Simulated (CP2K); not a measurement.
**TiH4SeO3 (SMILES [OH][Ti]([OH])([OH])[SeH]) at GFN2-xTB**

What is the energy change on altering one bond length of TiH4SeO3 at GFN2-xTB? 

The results are computed with CP2K 2026.2.

3 further runs of the same task are left out: 1 that didn't finish, 2 set aside as unsound or not needed.

**1. The molecule**

TiH4SeO3: 9 atoms, total charge 0, spin state singlet. SMILES: `[OH][Ti]([OH])([OH])[SeH]`. The shape comes from a force field and isn't a relaxed structure. This is one conformer, not always the lowest.

Bond lengths: O1–Ti2 1.918 Å, Ti2–O3 1.937 Å, Ti2–O4 1.913 Å, Ti2–Se5 2.523 Å, O1–H6 1.054 Å, O3–H7 1.017 Å, O4–H8 0.982 Å, Se5–H9 1.523 Å. Angles: O1–Ti2–O3 107.8°, O1–Ti2–O4 110.6°, O1–Ti2–Se5 110.5°, O3–Ti2–O4 107.6°, O3–Ti2–Se5 109.8°, O4–Ti2–Se5 110.5°, Ti2–O1–H6 105.5°, Ti2–O3–H7 107.0°, Ti2–O4–H8 105.7°, Ti2–Se5–H9 92.8°.

**2. A single-point energy at GFN2-xTB**

Contents of molecule.xyz:

```xyz
9

O     -0.182500     1.157400    -1.723800
Ti     0.235800    -0.038900    -0.284800
O      2.122300    -0.463000    -0.394700
O     -0.736800    -1.676400    -0.468200
Se    -0.270900     1.043400     1.937100
H     -1.084100     1.628000    -1.445400
H      2.359300    -0.986700     0.444100
H     -0.668500    -2.125500     0.401900
H     -1.686200     1.415500     1.516700
```

Contents of job.inp:

```
&global
  project job
  run_type ENERGY
  print_level MEDIUM
&end global
&force_eval
  method QUICKSTEP
  &dft
    ! Quickstep
    &qs
      method XTB
      eps_default 1.0E-10
      &xtb
        gfn_type TBLITE
        &tblite
          method GFN2
        &end tblite
        check_atomic_charges F
      &end xtb
    &end qs
    ! cluster boundary conditions
    &poisson
      periodic NONE
      poisson_solver ANALYTIC
    &end poisson
    &scf
      scf_guess ATOMIC
      eps_scf 1.0E-06
      max_scf 150
      added_mos 4
      &diagonalization
        algorithm STANDARD
      &end diagonalization
      &mixing
        method DIRECT_P_MIXING
        alpha 0.4
      &end mixing
      &smear ON
        method FERMI_DIRAC
        electronic_temperature [K] 300
      &end smear
    &end scf
    ! extra output
    &print
      &moments
        periodic F
        reference COM
        max_moment 1
      &end moments
      &mo ON
        energies T
        occupation_numbers T
        ndigits 6
        &each
          qs_scf 0
        &end each
        add_last NUMERIC
      &end mo
      &hirshfeld OFF
      &end hirshfeld
    &end print
  &end dft
  ! structure
  &subsys
    ! vacuum box
    &cell
      abc 16 15.8 15.7
      periodic NONE
    &end cell
    &topology
      coord_file_name molecule.xyz
      coord_file_format XYZ
      &center_coordinates
      &end center_coordinates
    &end topology
  &end subsys
&end force_eval
```

Started as:

```console
$ OMP_NUM_THREADS=1 cp2k.psmp -i job.inp -o job.out
```

Output:

```text
CP2K| version string:                                       CP2K version 2026.2
[...]
 GLOBAL| Method name                                                        CP2K
[...]
 GLOBAL| Run type                                                         ENERGY
[...]
                             - Atoms:                                          9
[...]
                             - Spherical basis functions:                     34
[...]
 Number of electrons:                                                         32
[...]
  *** SCF run converged in    26 steps ***
[...]
  Fermi energy:                                                -0.27643737892466
[...]
 TB_DIPOLE| Moment [Debye]         -2.28668983       0.19193813       3.20124405
 TB_DIPOLE| Derivative [a.u.]       0.00000000       0.00000000       0.00000000
[...]
 ENERGY| Total FORCE_EVAL ( QS ) energy [hartree]            -18.936506055069099
[...]
```

Run time: 0.46 s. Hardware: 1 thread of Arm Neoverse N1, shared host; peak memory 0.14 GiB.

**3. The distorted shape**

Contents of molecule.xyz:

```xyz
9

O      0.401062     2.139904    -1.613760
Ti     0.819362     0.943604    -0.174760
O      2.705862     0.519504    -0.284660
O     -0.736800    -1.676400    -0.468200
Se     0.312662     2.025904     2.047140
H     -0.500538     2.610504    -1.335360
H      2.942862    -0.004196     0.554140
H     -0.668500    -2.125500     0.401900
H     -1.102638     2.398004     1.626740
```

Contents of job.inp:

```
&GLOBAL
   PROJECT job
   RUN_TYPE ENERGY
   PRINT_LEVEL MEDIUM
&END GLOBAL

&FORCE_EVAL
   METHOD QUICKSTEP
   &DFT
      &QS
         METHOD XTB
         EPS_DEFAULT 1.0E-10
         &XTB
            GFN_TYPE TBLITE
            &TBLITE
               METHOD GFN2
            &END TBLITE
            CHECK_ATOMIC_CHARGES F
         &END XTB
      &END QS
      &POISSON
         PERIODIC NONE
         POISSON_SOLVER ANALYTIC
      &END POISSON
      &SCF
         SCF_GUESS ATOMIC
         EPS_SCF 1.0E-06
         MAX_SCF 150
         ADDED_MOS 4
         &DIAGONALIZATION
            ALGORITHM STANDARD
         &END DIAGONALIZATION
         &MIXING
            METHOD DIRECT_P_MIXING
            ALPHA 0.4
         &END MIXING
         &SMEAR ON
            METHOD FERMI_DIRAC
            ELECTRONIC_TEMPERATURE [K] 300
         &END SMEAR
      &END SCF
      &PRINT
         &MOMENTS
            PERIODIC F
            REFERENCE COM
            MAX_MOMENT 1
         &END MOMENTS
         &MO ON
            ENERGIES T
            OCCUPATION_NUMBERS T
            NDIGITS 6
            &EACH
               QS_SCF 0
            &END EACH
            ADD_LAST NUMERIC
         &END MO
         &HIRSHFELD OFF
         &END HIRSHFELD
      &END PRINT
   &END DFT
   &SUBSYS
      &CELL
         ABC 16 16.7 15.7
         PERIODIC NONE
      &END CELL
      &TOPOLOGY
         COORD_FILE_NAME molecule.xyz
         COORD_FILE_FORMAT XYZ
         &CENTER_COORDINATES
         &END CENTER_COORDINATES
      &END TOPOLOGY
   &END SUBSYS
&END FORCE_EVAL
```

Started as:

```console
$ OMP_NUM_THREADS=1 cp2k.psmp -i job.inp -o job.out
```

Output:

```text
CP2K| version string:                                       CP2K version 2026.2
[...]
 GLOBAL| Method name                                                        CP2K
[...]
 GLOBAL| Run type                                                         ENERGY
[...]
                             - Atoms:                                          9
[...]
                             - Spherical basis functions:                     34
[...]
 Number of electrons:                                                         32
[...]
  *** SCF run converged in    34 steps ***
[...]
  Fermi energy:                                                -0.30391339558928
[...]
 TB_DIPOLE| Moment [Debye]         -0.37797821       4.44770138       4.62191048
 TB_DIPOLE| Derivative [a.u.]       0.00000000       0.00000000       0.00000000
[...]
 ENERGY| Total FORCE_EVAL ( QS ) energy [hartree]            -18.761746315372385
[...]
```

It took 0.48 s on 1 thread of Arm Neoverse N1, shared host; peak memory 0.14 GiB.

**4. What came out**

Level: GFN2-xTB.

```
                                                          quantity         value
                                         first shape: total energy  -18.93651 Eh
            first shape: dipole moment (from atomic charges alone)        3.94 D
                                          first shape: HOMO energy     -11.25 eV
                                          first shape: LUMO energy      -6.64 eV
                                        first shape: HOMO–LUMO gap       4.60 eV
                                     distorted shape: total energy  -18.76175 Eh
        distorted shape: dipole moment (from atomic charges alone)        6.43 D
                                      distorted shape: HOMO energy      -9.88 eV
                                      distorted shape: LUMO energy      -7.39 eV
                                    distorted shape: HOMO–LUMO gap       2.49 eV
energy change with the Ti2–O4 bond stretched from 1.913 to 3.061 Å      4.755 eV
```

With the Ti2–O4 bond stretched from 1.913 to 3.061 Å the energy rises by 4.76 eV (459 kJ/mol). The first shape isn't relaxed at this level, so the change isn't measured from a minimum. A restricted reference can't describe the breaking bond well at this length. The dipole (first shape) comes from point charges on the atoms alone, without atomic dipoles, so it is partial. The dipole (distorted shape) comes from point charges on the atoms alone, without atomic dipoles, so it is partial.
